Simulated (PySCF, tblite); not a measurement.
# C₇H₄NSe radical: geometry, infrared bands and EPR parameters

Aim: predict the infrared bands and EPR parameters of C₇H₄NSe radical (`[H]/[C]=C\C#Cc1cnc[se]1`).

The runs use tblite 0.8.0 and PySCF 2.14.0, with density-fitted response routines of our own; the level of theory stands in each step. All values are computed, except where a source is named. Atoms are numbered from 0 throughout.

**1. The starting structure**

13 atoms, charge 0, multiplicity 2; geometry from: force field or distance geometry start.

Bonds of the start (Å): C0–C1 1.34, C1–C2 1.45, C2–C3 1.21, C3–C4 1.46, C4–C5 1.36, C5–N6 1.28, N6–C7 1.29, C7–Se8 2.04, Se8–C4 2.03, C0–H9 1.08, C1–H10 1.09, C5–H11 1.14, C7–H12 1.06.

**2. Geometry optimisation with GFN2-xTB**

The job: settings as JSON, then the geometry in Å.

```
{"job": {"kind": "relax", "xc": "GFN2-xTB", "basis": "xTB"}, "charge": 0, "multiplicity": 2}
C     -3.991300     0.578000     0.278000
C     -3.260000    -0.109900    -0.605800
C     -1.818200    -0.108900    -0.445100
C     -0.610100    -0.079000    -0.345400
C      0.839500    -0.056300    -0.220200
C      1.592000    -0.328400     0.881200
N      2.868900    -0.259700     0.841500
C      3.641600     0.048200    -0.146000
Se     2.257900     0.382700    -1.610300
H     -3.516400     1.128600     1.075700
H     -3.748900    -0.673700    -1.402200
H      1.038600    -0.614800     1.832700
H      4.702000     0.093700    -0.151700
```

The run is started by

```console
$ OMP_NUM_THREADS=1 python probes_run.py task.json out
```

One launch serves the whole session: the jobs run in the order shown.

Log:

```text
step      E/eV     max force
  0    -622.13412    4.967
  1    -622.48687    3.914
  2    -622.70969    2.202
  3    -622.86008    1.671
  4    -623.03882    1.933
  5    -623.17010    1.237
  6    -623.22473    0.841
  7    -623.27873    0.813
  8    -623.31507    0.506
  9    -623.32830    0.258
 10    -623.33196    0.149
 11    -623.33399    0.146
 12    -623.33588    0.108
 13    -623.33694    0.083
 14    -623.33744    0.073
 15    -623.33782    0.061
 16    -623.33830    0.067
 17    -623.33874    0.059
 18    -623.33903    0.060
 19    -623.33921    0.046
 20    -623.33940    0.050
 21    -623.33967    0.053
 22    -623.34001    0.057
 23    -623.34036    0.062
 24    -623.34069    0.047
 25    -623.34097    0.046
 26    -623.34123    0.043
 27    -623.34152    0.059
 28    -623.34188    0.053
 29    -623.34233    0.063
 30    -623.34282    0.067
 31    -623.34332    0.060
 32    -623.34379    0.074
 33    -623.34421    0.061
 34    -623.34456    0.043
 35    -623.34481    0.049
 36    -623.34497    0.038
 37    -623.34509    0.029
 38    -623.34522    0.030
 39    -623.34536    0.041
 40    -623.34551    0.050
 41    -623.34562    0.038
 42    -623.34569    0.023
 43    -623.34572    0.020
 44    -623.34576    0.025
 45    -623.34581    0.029
 46    -623.34588    0.028
 47    -623.34598    0.027
 48    -623.34607    0.025
 49    -623.34616    0.025
 50    -623.34626    0.032
 51    -623.34635    0.031
 52    -623.34644    0.029
 53    -623.34653    0.032
 54    -623.34661    0.035
 55    -623.34668    0.035
 56    -623.34677    0.029
 57    -623.34686    0.024
 58    -623.34695    0.021
 59    -623.34702    0.015
 60    -623.34706    0.016
 61    -623.34709    0.015
 62    -623.34714    0.020
 63    -623.34719    0.017
 64    -623.34723    0.011
 65    -623.34724    0.011
 66    -623.34726    0.013
 67    -623.34730    0.022
 68    -623.34739    0.036
 69    -623.34760    0.052
 70    -623.34796    0.064
 71    -623.34834    0.058
 72    -623.34860    0.043
 73    -623.34870    0.051
 74    -623.34889    0.044
 75    -623.34907    0.039
 76    -623.34942    0.047
 77    -623.34957    0.042
 78    -623.34968    0.034
 79    -623.34976    0.020
 80    -623.34986    0.027
 81    -623.34994    0.021
 82    -623.34998    0.015
 83    -623.35002    0.020
 84    -623.35007    0.020
 85    -623.35016    0.024
 86    -623.35027    0.031
 87    -623.35044    0.042
 88    -623.35071    0.056
 89    -623.35119    0.075
 90    -623.35189    0.072
 91    -623.35269    0.083
 92    -623.35219    0.127
 93    -623.35373    0.070
 94    -623.35404    0.062
 95    -623.35470    0.051
 96    -623.35546    0.074
 97    -623.35610    0.066
 98    -623.35268    0.260
 99    -623.35657    0.061
100    -623.35679    0.053
101    -623.35722    0.053
102    -623.35734    0.028
103    -623.35753    0.032
104    -623.35762    0.031
105    -623.35774    0.043
106    -623.35787    0.080
107    -623.35802    0.043
108    -623.35815    0.027
109    -623.35829    0.019
110    -623.35828    0.043
111    -623.35835    0.028
112    -623.35838    0.016
113    -623.35843    0.011
114    -623.35845    0.006
```

Relaxation path: (not every step is listed)

| step | energy from step 0 (eV) | largest force (eV/Å) |
| --- | --- | --- |
| 0 | 0.0000 | 4.9666 |
| 1 | -0.3527 | 3.9142 |
| 2 | -0.5756 | 2.2020 |
| 3 | -0.7260 | 1.6706 |
| 4 | -0.9047 | 1.9329 |
| 5 | -1.0360 | 1.2370 |
| 6 | -1.0906 | 0.8414 |
| 7 | -1.1446 | 0.8128 |
| 8 | -1.1809 | 0.5055 |
| 18 | -1.2049 | 0.0595 |
| 28 | -1.2078 | 0.0533 |
| 38 | -1.2111 | 0.0303 |
| 48 | -1.2120 | 0.0247 |
| 58 | -1.2128 | 0.0214 |
| 68 | -1.2133 | 0.0360 |
| 78 | -1.2156 | 0.0344 |
| 88 | -1.2166 | 0.0561 |
| 98 | -1.2186 | 0.2601 |
| 108 | -1.2240 | 0.0272 |
| 109 | -1.2242 | 0.0193 |
| 110 | -1.2242 | 0.0433 |
| 111 | -1.2242 | 0.0278 |
| 112 | -1.2243 | 0.0162 |
| 113 | -1.2243 | 0.0111 |
| 114 | -1.2243 | 0.0062 |

Close pairs (by a distance rule), those that changed most:

| bond | before (Å) | after (Å) | change (Å) |
| --- | --- | --- | --- |
| C7–Se8 | 2.042 | 1.887 | -0.155 |
| C4–Se8 | 2.034 | 1.889 | -0.145 |
| C5–N6 | 1.279 | 1.343 | +0.064 |
| C3–C4 | 1.455 | 1.391 | -0.064 |
| C5–H11 | 1.137 | 1.076 | -0.061 |
| C1–C2 | 1.451 | 1.416 | -0.035 |
| C0–C1 | 1.338 | 1.304 | -0.033 |
| C4–C5 | 1.361 | 1.376 | +0.015 |

The next job starts from the end point, and lists it.

**3. Infrared spectrum with GFN2-xTB**

The job: settings as JSON, then the geometry in Å.

```
{"job": {"kind": "ir", "xc": "GFN2-xTB", "basis": "xTB"}, "charge": 0, "multiplicity": 2}
C     -3.897706     0.214219     0.329447
C     -3.087695     0.116384    -0.688169
C     -1.680327     0.054003    -0.545110
C     -0.486641     0.006178    -0.344105
C      0.893290    -0.053612    -0.175771
C      1.575404    -0.031279     1.019217
N      2.915935    -0.098472     0.968109
C      3.391971    -0.176394    -0.216306
Se     2.117393    -0.179725    -1.608407
H     -3.836918     0.270083     1.391419
H     -3.450658     0.078524    -1.710482
H      1.094774     0.037098     1.979802
H      4.446790    -0.236520    -0.417372
```

Log:

```text
mode    cm-1     km/mol
  1      33.6      0.01
  2      63.7      0.06
  3      94.0      0.01
  4     129.3      0.03
  5     233.9      0.00
  6     319.6      0.79
  7     346.9      0.06
  8     355.0      3.04
  9     424.9      9.48
 10     466.2      0.12
 11     515.9      2.75
 12     556.7      7.08
 13     578.9      3.99
 14     584.7      7.28
 15     740.1      9.47
 16     744.4     86.94
 17     787.5     65.16
 18     801.9      5.88
 19     888.6     29.79
 20     919.2      5.41
 21    1103.6      5.30
 22    1140.0     19.14
 23    1177.4     11.77
 24    1201.2     17.33
 25    1314.9     40.90
 26    1434.9     34.88
 27    1508.1    157.97
 28    1640.8      2.18
 29    2269.7     17.67
 30    2987.2      9.97
 31    3106.5      4.24
 32    3120.2      9.61
 33    3193.4      9.43
```

Which atoms move in the most intense modes:

```csv
cm⁻¹,km/mol,atoms
744,86.9,"H9 48 %, C0 24 %"
788,65.2,"N6 31 %, C7 25 %"
889,29.8,"H10 57 %, H9 30 %, C1 11 %"
1140,19.1,H11 72 %
1315,40.9,"C5 39 %, N6 29 %"
1435,34.9,"C4 39 %, C5 20 %, N6 15 %, C7 14 %"
1508,158.0,"N6 36 %, C7 32 %, C4 17 %"
2270,17.7,"C3 50 %, C2 48 %"
```

**4. g tensor and hyperfine couplings: B3LYP/def2-TZVP-core+pcH-1**

Same as in step 3 but for these lines:

```diff
@@ -1,2 +1,2 @@
-{"job": {"kind": "ir", "xc": "GFN2-xTB", "basis": "xTB"}, "charge": 0, "multiplicity": 2}
+{"job": {"kind": "epr", "basis": "pcH-1"}, "charge": 0, "multiplicity": 2}
 C     -3.897706     0.214219     0.329447
```

Method: UKS B3LYP, def2-TZVP-core on Se, pcH-1 on C H N, non-relativistic, mean-field spin-orbit, GIAO.

Log:

```text
UKS, coarse grid
  cycle   1  E = -2725.25541389  |g| = 1.49e+00
  cycle   2  E = -2725.13450906  |g| = 8.48e-01
  cycle   3  E = -2725.11553217  |g| = 7.08e-01
  cycle   4  E = -2725.32888274  |g| = 1.66e-01
  cycle   5  E = -2725.34113384  |g| = 5.76e-02
  cycle   6  E = -2725.34252754  |g| = 3.33e-02
  cycle   7  E = -2725.34311224  |g| = 7.25e-03
  cycle   8  E = -2725.34314452  |g| = 2.57e-03
  cycle   9  E = -2725.34315440  |g| = 2.24e-03
  cycle  10  E = -2725.34316276  |g| = 1.41e-03
  cycle  11  E = -2725.34316536  |g| = 8.39e-04
UKS, final grid
  cycle   1  E = -2725.34315960  |g| = 1.26e-03
  cycle   2  E = -2725.34315707  |g| = 2.73e-03
  cycle   3  E = -2725.34316082  |g| = 4.23e-04
  cycle   4  E = -2725.34316098  |g| = 2.19e-04
  cycle   5  E = -2725.34316122  |g| = 2.05e-04
  cycle   6  E = -2725.34316130  |g| = 5.59e-05
  cycle   7  E = -2725.34316131  |g| = 3.10e-05
  cycle   8  E = -2725.34316131  |g| = 1.11e-05
E = -2725.34316131 Eh   <S^2> = 0.7658 (exact 0.7500)
g shifts (ppm)      1          2          3
  rmc          -151       -151       -151
  gc             20         23        -91
  oz_so        -419        540        741
  total        -550        412        499
hyperfine (MHz)  atom isotope    a_iso     a_fc   dipolar eigenvalues
    0   13C     333.80     333.87    -86.78    -57.74    144.52
    1   13C       1.36       1.36    -20.48      3.70     16.78
    2   13C     117.94     117.97     -6.60      0.30      6.30
    3   13C       4.97       4.96     -9.67      2.79      6.88
    4   13C       2.93       2.90     -1.38     -0.78      2.15
    5   13C      -1.62      -1.63     -4.13      1.80      2.33
    6   14N       0.39       0.39     -0.27     -0.11      0.38
    7   13C      -1.98      -1.94     -2.90      1.41      1.49
    8  77Se       0.10       0.02     -2.51      0.59      1.92
    9    1H      40.19      40.17    -33.29     -9.37     42.66
   10    1H     106.31     106.31     -6.94     -5.56     12.49
   11    1H       1.58       1.57     -1.33     -0.52      1.85
   12    1H       1.39       1.40     -0.45     -0.10      0.56
```

It took 4.1 min on 1 thread of Arm Neoverse V2, shared host; peak memory 1.4 GiB.

Principal g values 2.00177, 2.00273, 2.00282; g(iso) = 2.00244, against 2.00232 for a free electron.

Hyperfine couplings, nucleus by nucleus at this fixed geometry (no averaging over rotations):

| nuclei | isotope | a(iso) (MHz) | a(iso) (G, at g = 2.0023) | largest dipolar term (MHz) |
| --- | --- | --- | --- | --- |
| C0 | 13C | 333.8 | 119.1 | 144.5 |
| C2 | 13C | 117.9 | 42.1 | -6.6 |
| H10 | 1H | 106.3 | 37.9 | 12.5 |
| H9 | 1H | 40.2 | 14.3 | 42.7 |
| C3 | 13C | 5.0 | 1.8 | -9.7 |
| C4 | 13C | 2.9 | 1.0 | 2.2 |
| C7 | 13C | -2.0 | -0.7 | -2.9 |
| C5 | 13C | -1.6 | -0.6 | -4.1 |
| H11 | 1H | 1.6 | 0.6 | 1.9 |
| H12 | 1H | 1.4 | 0.5 | 0.6 |
| C1 | 13C | 1.4 | 0.5 | -20.5 |
| N6 | 14N | 0.4 | 0.1 | 0.4 |
| Se8 | 77Se | 0.1 | 0.0 | -2.5 |

Mulliken spin populations:

C0 1.08; C1 -0.16; C2 0.07; C3 -0.02; C4 0.02; C5 -0.02; N6 0.01; C7 -0.02; Se8 0.00; H9 0.00; H10 0.04; H11 0.00; H12 0.00

In first order the couplings over 0.8 MHz of 1H give 16 distinct lines over 53.3 G.

Orbitals, density, ELF and potential are computed afterwards from the orbital file.

ELF in a plane through or near 13 of the atoms.

Values, 10 rows by 14 columns:
```
0.00 0.00 0.00 0.00 0.00 0.00 0.00 0.00 0.00 0.00 0.00 0.00 0.00 0.00
0.00 0.00 0.00 0.00 0.00 0.02 0.05 0.00 0.00 0.00 0.00 0.00 0.00 0.00
0.00 0.00 0.00 0.24 0.07 0.63 0.99 0.03 0.00 0.01 0.75 0.41 0.00 0.00
0.00 0.00 0.01 0.91 0.83 0.70 0.96 0.01 0.15 0.03 0.99 0.93 0.13 0.00
0.00 0.00 0.01 0.49 0.42 0.37 0.61 0.38 0.72 0.06 0.54 0.80 0.75 0.01
0.00 0.06 0.99 0.64 0.52 0.33 0.64 0.46 0.69 0.89 0.52 0.67 0.61 0.00
0.00 0.02 0.98 0.59 0.69 0.20 0.54 0.56 0.82 0.61 0.96 0.22 0.01 0.00
0.00 0.00 0.01 0.04 0.57 0.25 0.44 0.03 0.30 0.03 0.99 0.83 0.00 0.00
0.00 0.00 0.00 0.02 0.61 0.82 0.33 0.00 0.00 0.00 0.18 0.01 0.00 0.00
0.00 0.00 0.00 0.00 0.02 0.06 0.01 0.00 0.00 0.00 0.00 0.00 0.00 0.00
```
The map spans 14.1 Å across and 9.1 Å up, centred on the molecule. Atoms in the plane (x, y in Å): C0 (3.9, 0.5), C1 (3.1, -0.6), C2 (1.7, -0.5), C3 (0.5, -0.3), C4 (-0.9, -0.2), C5 (-1.6, 1.0), N6 (-2.9, 0.9), C7 (-3.4, -0.3), Se8 (-2.1, -1.7), H9 (3.8, 1.5), H10 (3.5, -1.6), H11 (-1.2, 1.9), H12 (-4.4, -0.6).

On the surface of density 0.002 e/bohr³ the electrostatic potential runs from -1.45 V near N6 to 1.37 V near H9.

The spin density lies nearest to C0 69 %; H9 9 %; C1 7 % (beta excess).

**5. Results**

| quantity | value |
| --- | --- |
| strongest single infrared mode (GFN2-xTB) | 1508 cm⁻¹, 158 km/mol |
| zero-point energy (GFN2-xTB) | 49.7 kcal/mol |
| g(iso) (B3LYP) | 2.00244 |
| ⟨S²⟩ | 0.766 (exact 0.75) |
| largest a(iso) | 13C on C0, 333.8 MHz |
| potential on the surface of density 0.002 e/bohr³, 1st and 99th percentile | -1.45 V and 1.37 V |

What this shows: Over 114 steps the energy fell by 1.224 eV; of the close pairs, C7–Se8 changed most, 2.042 to 1.887 Å. No mode is imaginary among the 33: a minimum at this level. The strongest single mode, at 1508 cm⁻¹, is carried by N6, C7, C4. Unscaled tight-binding wavenumbers are off by several per cent, some by more. Its intensities can rank the bands wrongly. C0 carries the largest spin population, 1.08 e. The isotropic g lies 0.1 ppt above the free-electron value. The hyperfine terms hold no scalar relativity, which the heavier nuclei need. The conformer search found further structures of the same energy, which may be mirror or relabelled copies of this one.
